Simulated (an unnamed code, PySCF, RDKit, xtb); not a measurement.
**Si2H2OF: from the formula to a structure**

Given the formula Si2H2OF (odd number of electrons) and nothing else, which arrangement of the atoms is the most stable in the gas at 298.15 K, and what are its properties?

The funnel: GFN2-xTB relaxations, single points with a density functional, relaxations at B3LYP/6-31G*, harmonic vibrations, and a last energy at a higher level. All values are calculated.

3 further runs of the same task are left out: 3 set aside as unsound or not needed.

### Step 1. Candidates

A program enumerates the bonding patterns with one Lewis structure each (two rings at most, one unusual centre or charged pair), with their diastereomers. O–O, O–halogen and N–halogen bonds and N–N–N chains are not drawn. That gives 17 candidates.

c027 O=[SiH][SiH]F; c126 O/[SiH]=[Si]\F; c132 O/[Si]=[SiH]/F; c178 O[Si](F)=[SiH]; c283 O/[SiH]=[Si]/F; c289 F[Si]1O[SiH2]1; c335 [OH2+]/[Si-]=[Si]/F; c337 F[Si@@H]1O[SiH]1; c417 O=[Si](F)[SiH2]; c425 O=[Si][SiH2]F; c451 F[Si]1[OH+][SiH-]1; c455 [O][SiH2][Si]F; c629 [O][Si@H](F)[SiH]; c739 F[Si]O[SiH2]; c832 F[SiH]O[SiH]; c844 O/[Si]=[SiH]\F; c957 [OH2+]/[Si-]=[Si]\F.

Candidates are built by distance geometry, with a force field where one applies, in up to four conformers (letters a to d). 6 starts with atoms placed at random are added, to find patterns that the rules miss.

### Step 2. First filter: tight binding

All 27 starts are relaxed the same way. One of them, c178a (enumerated, embedded by distance geometry and MMFF94), in full:

Contents of start.xyz:

```xyz
6
c178a
F     -1.505824    -1.121488     0.903512
O     -0.838368     1.196304     1.904515
Si    -1.885545     0.423391     0.913422
Si    -1.680241     1.266057    -1.220477
H     -0.247481     0.608955     2.414887
H     -2.059567     0.269092    -2.293608
```

On the command line:

```bash
$ xtb start.xyz --gfn 2 --opt --uhf 1
```

The log of the run (excerpt; [...] marks lines left out):

```text
* xtb version 6.7.1
[...]
          :  # basis functions                  30          :
[...]
          :  # electrons                        23          :
[...]
          :  Hamiltonian                  GFN2-xTB          :
[...]
          :  net charge                          0          :
          :  unpaired electrons                  1          :
[...]
   *** convergence criteria satisfied after 16 iterations ***
[...]
   *** GEOMETRY OPTIMIZATION CONVERGED AFTER 22 ITERATIONS ***
[...]
   *** convergence criteria satisfied after 3 iterations ***
[...]
         ::                     SUMMARY                     ::
         :::::::::::::::::::::::::::::::::::::::::::::::::::::
         :: total energy             -13.294330311437 Eh    ::
         :: gradient norm              0.000862859135 Eh/a0 ::
         :: HOMO-LUMO gap              1.666759836585 eV    ::
         ::.................................................::
         :: SCC energy               -13.353981976706 Eh    ::
         :: -> isotropic ES            0.046598020222 Eh    ::
         :: -> anisotropic ES         -0.002507308636 Eh    ::
         :: -> anisotropic XC         -0.013104533014 Eh    ::
         :: -> dispersion             -0.003734873955 Eh    ::
         :: repulsion energy           0.059651665269 Eh    ::
         :: add. restraining           0.000000000000 Eh    ::
         :: total charge               0.000000000000 e     ::
         :::::::::::::::::::::::::::::::::::::::::::::::::::::
[...]
        12        1.0000           -0.2679744              -7.2920 (HOMO)
        13                         -0.2067221              -5.6252 (LUMO)
[...]
     #   Z          covCN         q      C6AA      α(0)
     1   9 F        0.704    -0.284    12.155     4.117
     2   8 O        1.576    -0.533    23.668     6.565
     3  14 Si       2.443     0.444   178.421    29.183
     4  14 Si       1.866     0.241   191.724    29.426
     5   1 H        0.809     0.286     0.763     1.371
     6   1 H        0.899    -0.154     7.926     4.405
[...]
     #   Z sym  total        # sym  WBO       # sym  WBO       # sym  WBO
 ---------------------------------------------------------------------------
     1   9 F    1.183 --     3 Si   1.059
     2   8 O    2.107 --     3 Si   1.128     5 H    0.897
     3  14 Si   3.853 --     4 Si   1.606     2 O    1.128     1 F    1.059
     4  14 Si   2.658 --     3 Si   1.606     6 H    0.928
     5   1 H    0.918 --     2 O    0.897
     6   1 H    0.976 --     4 Si   0.928
 ---------------------------------------------------------------------------
[...]
molecular dipole:
                 x           y           z       tot (Debye)
 q only:        0.007       0.624      -0.535
   full:        0.087       0.145       0.108       0.510
molecular quadrupole (traceless):
[...]
          | TOTAL ENERGY              -13.294330311437 Eh   |
          | GRADIENT NORM               0.000862859135 Eh/α |
          | HOMO-LUMO GAP               1.666759836585 eV   |
           -------------------------------------------------
[...]
```

### Step 3. The minima found

27 of the 27 relaxations converged; 5 ended on a minimum already found. 22 distinct structures remain:

```tsv
label	start	SMILES after	spin	energy (kcal/mol)	note
c425a	drawn	O=[Si][SiH2]F	doublet	0.0	
c027b	drawn	O=[SiH][SiH]F	doublet	4.0	
c739a	drawn and random	F[Si]O[SiH2]	doublet	4.1	
c027a	drawn	O=[SiH][SiH]F	doublet	5.6	
c417a	drawn	O=[Si](F)[SiH2]	doublet	8.6	
c816	random and drawn	F[SiH]O[SiH]	doublet	14.3	
c832b	drawn	F[SiH]O[SiH]	doublet	14.7	
c832c	drawn	F[SiH]O[SiH]	doublet	14.8	
c289a	drawn	F[Si]1O[SiH2]1	doublet	15.3	
c337a	drawn	F[Si@@H]1O[SiH]1	doublet	18.7	
c455a	drawn	[O][SiH2][Si][F] ‡	doublet	20.8	
c283a	drawn	O/[SiH]=[Si]/F	doublet	22.0	
c132a	drawn	O/[Si]=[SiH]/F	doublet	22.8	
c629a	drawn	[O][SiH]([F])[SiH] ‡	doublet	25.2	
c219	random	[O][SiH]([F])[SiH] ‡	doublet	25.5	
c844a	drawn and random	O/[Si]=[SiH]\F	doublet	29.0	
c126a	drawn	O/[SiH]=[Si]\F	doublet	29.2	
c451a	drawn	O[SiH][Si]F	doublet	32.7	bonds changed
c921	random and drawn	O[Si](F)=[SiH]	doublet	33.6	
c957a	drawn	F[Si][Si].O	doublet	90.2	fell apart
c335a	drawn	F[Si][Si].O	doublet	92.0	fell apart
c802	random	F.O[Si][Si]	doublet	101.1	fell apart
```

‡ marks the bonded skeleton alone, with all bonds drawn single: no Lewis structure was assigned that passes a check against the bond lengths.

GFN2-xTB has no spin polarisation, so it can't rank spin states and is rough for open shells.

### Step 4. Screening with a density functional

A choice of the minima (the low ones first, few conformers of a pattern, up to a cap) and the lowest that fell apart get a single point at r2SCAN-D4/def2-SVP on the tight-binding geometry, and one at HF/STO-3G for comparison. Within 40 kcal/mol but not screened, among others: c832c, c451a, c921. The first, c425a:

Contents of input.yaml:

```yaml
crystal:
  periodic: [false, false, false]
  atoms:
    - symbol: F
      position_ang: [3.141317, -0.921672, -1.996633]
    - symbol: O
      position_ang: [0.330954, -0.041356, 1.079406]
    - symbol: Si
      position_ang: [0.868403, 0.141110, -0.323692]
    - symbol: Si
      position_ang: [1.671346, -1.525479, -1.687690]
    - symbol: H
      position_ang: [1.990565, -2.932581, -1.442987]
    - symbol: H
      position_ang: [0.952435, -1.409934, -2.960368]
basis:
  gaussian:
    orbitals: def2-SVP
magnetization:
  spin_polarized: true
  initial_magnetization: 1
hamiltonian:
  xc: r2scan
  dispersion: d4
scf:
  lower_state_search: off
```

On the command line:

```bash
$ dft run input.yaml --threads 1 --pin off --max-ram 2610MiB --events-out events.jsonl --progress --plain --runs-dir runs
```

The log of the run (excerpt; [...] marks lines left out):

```text
Warning: RAYON_NUM_THREADS=1 ignored (pool sized by the plan → 1); use --threads N
Functional definition: r2SCAN
  name "r2SCAN"
[...]
799 factors; their error is unknown
[...]
mean field -20539.12345355 eV, -754.7988650000 hartree, gradient 3.9e-6 eV, S^2 0.757036; 0 other end points of the search recorded, 0 dependent functions left out
reference -20539.12346345 eV, -754.7988653640 hartree; 24, 23 occupied and 50, 51 virtual orbitals, 799 factors
Total energy: -20539.15235249 eV, -754.7999270164 hartree
Checks for a lower state left out: stability, starts, cluster_reference, orbital_swaps, neighbouring_geometries, increment
```

Run time: 6 s. Hardware: 1 thread of Intel Xeon at 2.50GHz (Skylake/Cascade Lake), shared host.

Relative energies in kcal/mol, each column from its lowest structure that stays in one piece:

```tsv
label	SMILES	spin	GFN2-xTB	HF/STO-3G	r2SCAN-D4/def2-SVP
c739a	F[Si]O[SiH2]	doublet	4.1	0.0	0.0
c289a	F[Si]1O[SiH2]1	doublet	15.3	19.6	8.9
c816	F[SiH]O[SiH]	doublet	14.3	16.7	17.0
c832b	F[SiH]O[SiH]	doublet	14.7	17.4	17.3
c417a	O=[Si](F)[SiH2]	doublet	8.6	44.7	23.0
c337a	F[Si@@H]1O[SiH]1	doublet	18.7	44.0	28.4
c425a	O=[Si][SiH2]F	doublet	0.0	33.0	30.7
c283a	O/[SiH]=[Si]/F	doublet	22.0	52.1	33.7
c126a	O/[SiH]=[Si]\F	doublet	29.2	56.5	33.9
c132a	O/[Si]=[SiH]/F	doublet	22.8	54.3	35.1
c027b	O=[SiH][SiH]F	doublet	4.0	45.0	37.2
c027a	O=[SiH][SiH]F	doublet	5.6	45.4	37.6
c844a	O/[Si]=[SiH]\F	doublet	29.0	57.9	39.3
c455a	[O][SiH2][Si][F] ‡	doublet	20.8	47.8	49.5
c629a	[O][SiH]([F])[SiH] ‡	doublet	25.2	63.5	53.0
c219	[O][SiH]([F])[SiH] ‡	doublet	25.5	74.6	56.7
c957a	F[Si][Si].O	doublet	90.2	100.8	76.4
```

‡ marks the bonded skeleton alone, with all bonds drawn single: no Lewis structure was assigned that passes a check against the bond lengths.

Measured from c739a, GFN2-xTB misplaces c027b by 37 kcal/mol against r2SCAN-D4/def2-SVP, so minima dropped on its energies alone could hide the lowest isomer.

### Step 5. Refinement at B3LYP/6-31G*

4 candidates are relaxed at B3LYP/6-31G* (chosen among the lowest in one piece). The first, c739a:

Contents of input.yaml:

```yaml
crystal:
  periodic: [false, false, false]
  atoms:
    - {symbol: F, position_ang: [-3.008423, 0.319573, -2.057009]}
    - {symbol: O, position_ang: [-1.478056, 0.879651, -0.208324]}
    - {symbol: Si, position_ang: [-3.068966, 0.831909, -0.496049]}
    - {symbol: Si, position_ang: [0.104320, 0.757372, -0.539911]}
    - {symbol: H, position_ang: [0.719532, 1.810402, 0.250604]}
    - {symbol: H, position_ang: [0.353239, 0.734970, -1.972425]}
basis:
  gaussian:
    orbitals: 6-31G_st_-spherical.json
magnetization:
  spin_polarized: true
  initial_magnetization: 1
hamiltonian:
  xc: {name: B3LYP}
relax:
  f_tol: 0.003
```

The basis set 6-31G* is read from a file made from the Basis Set Exchange's data (not shown).

On the command line:

```bash
$ dft run input.yaml --threads 1 --pin off --max-ram 2610MiB --events-out events.jsonl --progress --plain --runs-dir runs
```

The log of the run (excerpt; [...] marks lines left out):

```text
Warning: RAYON_NUM_THREADS=1 ignored (pool sized by the plan → 1); use --threads N
[...]
Functional definition: B3LYP
  name "B3LYP"
[...]
691 factors; integrals over basis functions are off by at most 7.8e-4 eV
[...]
mean field -20552.70333840 eV, -755.2979165634 hartree, gradient 7.0e-5 eV, S^2 0.751179; 0 other end points of the search recorded, 0 dependent functions left out
[...]
reference -20552.70356816 eV, -755.2979250072 hartree; 24, 23 occupied and 44, 45 virtual orbitals, 691 factors
relax step   1: F+E_penalty+E_count = -20552.70333840 eV  Δ(F+E_penalty+E_count) = +0.000e0 eV  max|allowed force component| = 9.593e-1 eV/Å  Δτ_max = 0.0000 Å  (30 SCF iters, accepted)
[...]
relax step   5: F+E_penalty+E_count = -20552.85833703 eV  Δ(F+E_penalty+E_count) = -4.525e-3 eV  max|allowed force component| = 4.231e-2 eV/Å  Δτ_max = 0.1081 Å  (35 SCF iters, accepted)
[...]
691 factors; integrals over basis functions are off by at most 7.5e-4 eV
[...]
mean field -20552.86765928 eV, -755.3039552443 hartree, gradient 1.7e-5 eV, S^2 0.751164; 1 other end points of the search recorded, 0 dependent functions left out
[...]
reference -20552.86788554 eV, -755.3039635595 hartree; 24, 23 occupied and 44, 45 virtual orbitals, 691 factors
Total energy: -20552.86788554 eV, -755.3039635595 hartree
Atom 0 at    -3.025857    -0.084495    -1.893233 Å, force    -0.000548    -0.000870    -0.000807 eV/Å
Atom 1 at    -1.547650     1.172766    -0.244796 Å, force    -0.000936     0.000124     0.000776 eV/Å
Atom 2 at    -3.140622     0.973263    -0.657396 Å, force    -0.000042     0.000952     0.000392 eV/Å
Atom 3 at     0.036069     0.726356    -0.580865 Å, force     0.001502    -0.000955    -0.001111 eV/Å
Atom 4 at     0.924757     1.482120     0.349663 Å, force     0.000062     0.000643     0.000485 eV/Å
Atom 5 at     0.374949     1.063867    -1.996485 Å, force    -0.000038     0.000105     0.000265 eV/Å
Dipole moment:     0.147099     0.038604     0.061511 e Å
```

Run time: 2.2 min. Hardware: 1 thread of Intel Xeon at 2.50GHz (Skylake/Cascade Lake), shared host.

Energy change by step (eV): 0.0000, -0.1210, -0.1484, -0.1505, -0.1550, -0.1568, -0.1466, -0.1609, -0.1614, -0.1630, -0.1631, -0.1639, -0.1642, -0.1643, -0.1643, -0.1643.

After the run. Bond lengths: F1–Si3 1.631 Å, O2–Si3 1.658 Å, O2–Si4 1.679 Å, Si4–H5 1.492 Å, Si4–H6 1.494 Å. Angles: F1–Si3–O2 101.5°, Si3–O2–Si4 145.5°, O2–Si4–H5 107.6°, O2–Si4–H6 110.1°, H5–Si4–H6 110.0°.

### Step 6. After refinement

```tsv
label	spin	r2SCAN-D4/def2-SVP (kcal/mol)	B3LYP/6-31G*, relaxed (kcal/mol)	time	note
c739a	doublet	0.0	0.0	2.2 min	
c289a	doublet	8.9	0.0	4.9 min	same minimum as c739a
c816	doublet	17.0	16.7	3.8 min	
c832b	doublet	17.3	17.1	4.1 min
```

c739a: Bond lengths: F1–Si3 1.631 Å, O2–Si3 1.658 Å, O2–Si4 1.679 Å, Si4–H5 1.492 Å, Si4–H6 1.494 Å. Angles: F1–Si3–O2 101.5°, Si3–O2–Si4 145.5°, O2–Si4–H5 107.6°, O2–Si4–H6 110.1°, H5–Si4–H6 110.0°.

c289a: Bond lengths: F1–Si3 1.631 Å, O2–Si3 1.658 Å, O2–Si4 1.679 Å, Si4–H5 1.492 Å, Si4–H6 1.494 Å. Angles: F1–Si3–O2 101.5°, Si3–O2–Si4 145.6°, O2–Si4–H5 107.6°, O2–Si4–H6 110.1°, H5–Si4–H6 109.9°.

c816: Bond lengths: O2–Si3 1.676 Å, F1–Si4 1.617 Å, O2–Si4 1.659 Å, Si3–H5 1.547 Å, Si4–H6 1.499 Å. Angles: Si3–O2–Si4 149.6°, F1–Si4–O2 109.0°, O2–Si3–H5 98.4°, F1–Si4–H6 107.5°, O2–Si4–H6 107.1°.

c832b: Bond lengths: F1–Si3 1.614 Å, O2–Si3 1.662 Å, O2–Si4 1.677 Å, Si3–H5 1.502 Å, Si4–H6 1.552 Å. Angles: F1–Si3–O2 107.9°, Si3–O2–Si4 142.1°, F1–Si3–H5 107.8°, O2–Si3–H5 109.1°, O2–Si4–H6 97.8°.

### Step 7. Harmonic analysis of the finalists

The lowest few in one piece go on as finalists. Harmonic vibrations at B3LYP/6-31G* test each finalist and give the zero-point energy and the thermal terms. The first, c739a:

Contents of input.yaml:

```yaml
crystal:
  periodic: [false, false, false]
  atoms:
    - {symbol: F, position_ang: [-3.025857, -0.084495, -1.893233]}
    - {symbol: O, position_ang: [-1.547650, 1.172766, -0.244796]}
    - {symbol: Si, position_ang: [-3.140622, 0.973263, -0.657396]}
    - {symbol: Si, position_ang: [0.036069, 0.726356, -0.580865]}
    - {symbol: H, position_ang: [0.924757, 1.482120, 0.349663]}
    - {symbol: H, position_ang: [0.374949, 1.063867, -1.996485]}
basis:
  gaussian: {orbitals: 6-31G_st_-spherical.json}
magnetization: {spin_polarized: true, initial_magnetization: 1}
hamiltonian: {xc: {name: B3LYP}}
scf: {lower_state_search: off}
phonons: {}
```

The basis set 6-31G* is read from a file made from the Basis Set Exchange's data (not shown).

On the command line:

```bash
$ dft run input.yaml --threads 1 --pin off --max-ram 2610MiB --events-out events.jsonl --progress --plain --runs-dir runs
```

The log of the run (excerpt; [...] marks lines left out):

```text
Warning: RAYON_NUM_THREADS=1 ignored (pool sized by the plan → 1); use --threads N
Functional definition: B3LYP
  name "B3LYP"
[...]
690 factors; integrals over basis functions are off by at most 5.9e-4 eV
[...]
mean field -20552.86766031 eV, -755.3039552824 hartree, gradient 1.4e-6 eV, S^2 0.751164; 0 other end points of the search recorded, 0 dependent functions left out
[...]
reference -20552.86788638 eV, -755.3039635901 hartree; 24, 23 occupied and 44, 45 virtual orbitals, 690 factors
[...]
690 factors; integrals over basis functions are off by at most 5.9e-4 eV
mean field -20552.86765088 eV, -755.3039549358 hartree, gradient 2.1e-6 eV, S^2 0.751164; 0 other end points of the search recorded, 0 dependent functions left out
[...]
reference -20552.86787690 eV, -755.3039632420 hartree; 24, 23 occupied and 44, 45 virtual orbitals, 690 factors
[...]
690 factors; integrals over basis functions are off by at most 5.9e-4 eV
[...]
reference -20552.86783624 eV, -755.3039617475 hartree; 24, 23 occupied and 44, 45 virtual orbitals, 690 factors
Total energy: -20552.86788638 eV, -755.3039635901 hartree
Atom 0 at    -3.025857    -0.084495    -1.893233 Å, force    -0.000557    -0.000846    -0.000815 eV/Å
Atom 1 at    -1.547650     1.172766    -0.244796 Å, force    -0.000908     0.000174     0.000783 eV/Å
Atom 2 at    -3.140622     0.973263    -0.657396 Å, force    -0.000028     0.000893     0.000389 eV/Å
Atom 3 at     0.036069     0.726356    -0.580865 Å, force     0.001457    -0.000961    -0.001137 eV/Å
Atom 4 at     0.924757     1.482120     0.349663 Å, force     0.000077     0.000649     0.000492 eV/Å
Atom 5 at     0.374949     1.063867    -1.996485 Å, force    -0.000041     0.000091     0.000289 eV/Å
Dipole moment:     0.147101     0.038606     0.061509 e Å
Vibrations: 65.56 75.93 144.94 357.30 586.57 712.80 785.41 848.54 937.34 1021.57 2184.07 2225.75 cm⁻¹, zero-point energy 0.616561 eV
Checks for a lower state left out: stability, starts, cluster_reference, orbital_swaps, neighbouring_geometries, increment
```

Wall time 3 min (1 thread of Intel Xeon at 2.50GHz (Skylake/Cascade Lake), shared host).

### Step 8. Zero-point energy and free-energy terms

At 298.15 K and 1 atm, ideal gas, rigid rotor and harmonic oscillator:

```tsv
label	SMILES	spin	point group	lowest mode (cm⁻¹)	zero-point (kcal/mol)	G − E (kcal/mol)
c739a	F[Si]O[SiH2]	doublet	C1	66	14.2	-5.8
c816	F[SiH]O[SiH]	doublet	C1	33	13.7	-6.8
c832b	F[SiH]O[SiH]	doublet	C1	41	13.8	-6.2
```

Chiral structures get −RT ln 2 for their mirror image.

### Step 9. The final energy

Each finalist gets a single point at CCSD(T)/def2-SVP + MP2/def2-TZVPP - MP2/def2-SVP.

c739a, CCSD(T)/def2-SVP:

input.yaml: that of step 7 with these lines changed.

```diff
@@ -10,6 +10,11 @@
 basis:
-  gaussian: {orbitals: 6-31G_st_-spherical.json}
-magnetization: {spin_polarized: true, initial_magnetization: 1}
-hamiltonian: {xc: {name: B3LYP}}
-scf: {lower_state_search: off}
-phonons: {}
+  gaussian:
+    orbitals: def2-SVP
+scf:
+  omitted_lower_state_checks: [cluster_reference]
+magnetization:
+  spin_polarized: true
+  initial_magnetization: 1
+correlation:
+  method: ccsd_t
+  frozen_orbitals: {F: 1, Si: 5, H: 0, O: 1}
```

On the command line:

```bash
$ dft run input.yaml --threads 1 --pin off --max-ram 2610MiB --events-out events.jsonl --progress --plain --runs-dir runs
```

The log of the run (excerpt; [...] marks lines left out):

```text
Warning: RAYON_NUM_THREADS=1 ignored (pool sized by the plan → 1); use --threads N
Functional definition: HF
  name "HF"
[...]
692 factors; integrals over basis functions are off by at most 1.1e-3 eV
[...]
mean field -20492.30814822 eV, -753.0784342618 hartree, gradient 3.1e-6 eV, S^2 0.755584; 3 other end points of the search recorded, 0 dependent functions left out
12 core orbitals not correlated: weight in the atoms' cores, before any rotation towards them, 1.000 or more for the frozen orbitals, at most 0.000 for the correlated occupied ones
reference -20492.30814822 eV, -753.0784342618 hartree; 12, 11 occupied and 50, 51 virtual orbitals, 692 factors
second order -14.26047066 eV of doubles, -0.00000000 eV of singles
cycle   1  -14.52139183 eV  change   -2.6e-1 eV  update   1.1e-1
[...]
cycle  12  -15.09871243 eV  change   -2.8e-6 eV  update   1.1e-5
perturbative correction -0.34213519 eV, -0.0125732364 hartree
Total energy: -20507.74899584 eV, -753.6458749457 hartree
Checks for a lower state left out: cluster_reference
```

It took 23 s on 1 thread of Intel Xeon at 2.50GHz (Skylake/Cascade Lake), shared host.

### Step 10. c739a at MP2/def2-TZVPP

Contents of input.yaml:

```yaml
crystal:
  periodic: [false, false, false]
  atoms:
    - symbol: F
      position_ang: [-3.025857, -0.084495, -1.893233]
    - symbol: O
      position_ang: [-1.547650, 1.172766, -0.244796]
    - symbol: Si
      position_ang: [-3.140622, 0.973263, -0.657396]
    - symbol: Si
      position_ang: [0.036069, 0.726356, -0.580865]
    - symbol: H
      position_ang: [0.924757, 1.482120, 0.349663]
    - symbol: H
      position_ang: [0.374949, 1.063867, -1.996485]
basis:
  gaussian: {orbitals: def2-TZVPP}
magnetization: {spin_polarized: true, initial_magnetization: 1}
correlation: {method: mp2, frozen_orbitals: {F: 1, Si: 5, H: 0, O: 1}}
```

On the command line:

```bash
$ dft run input.yaml --threads 1 --pin off --max-ram 2610MiB --events-out events.jsonl --progress --plain --runs-dir runs
```

The log of the run (excerpt; [...] marks lines left out):

```text
Warning: RAYON_NUM_THREADS=1 ignored (pool sized by the plan → 1); use --threads N
Functional definition: HF
  name "HF"
[...]
1052 factors; integrals over basis functions are off by at most 1.1e-3 eV
[...]
mean field -20504.35068457 eV, -753.5209893099 hartree, gradient 3.1e-6 eV, S^2 0.776569; 2 other end points of the search recorded, 0 dependent functions left out
12 core orbitals not correlated: weight in the atoms' cores, before any rotation towards them, 1.000 or more for the frozen orbitals, at most 0.000 for the correlated occupied ones
reference -20504.35068457 eV, -753.5209893099 hartree; 12, 11 occupied and 150, 151 virtual orbitals, 1052 factors
second order -18.49836659 eV of doubles, -0.00000000 eV of singles
Total energy: -20522.84905117 eV, -754.2007917436 hartree
```

It took 28 s on 1 thread of Intel Xeon at 2.50GHz (Skylake/Cascade Lake), shared host.

(Part 1 of 2 ends here.)
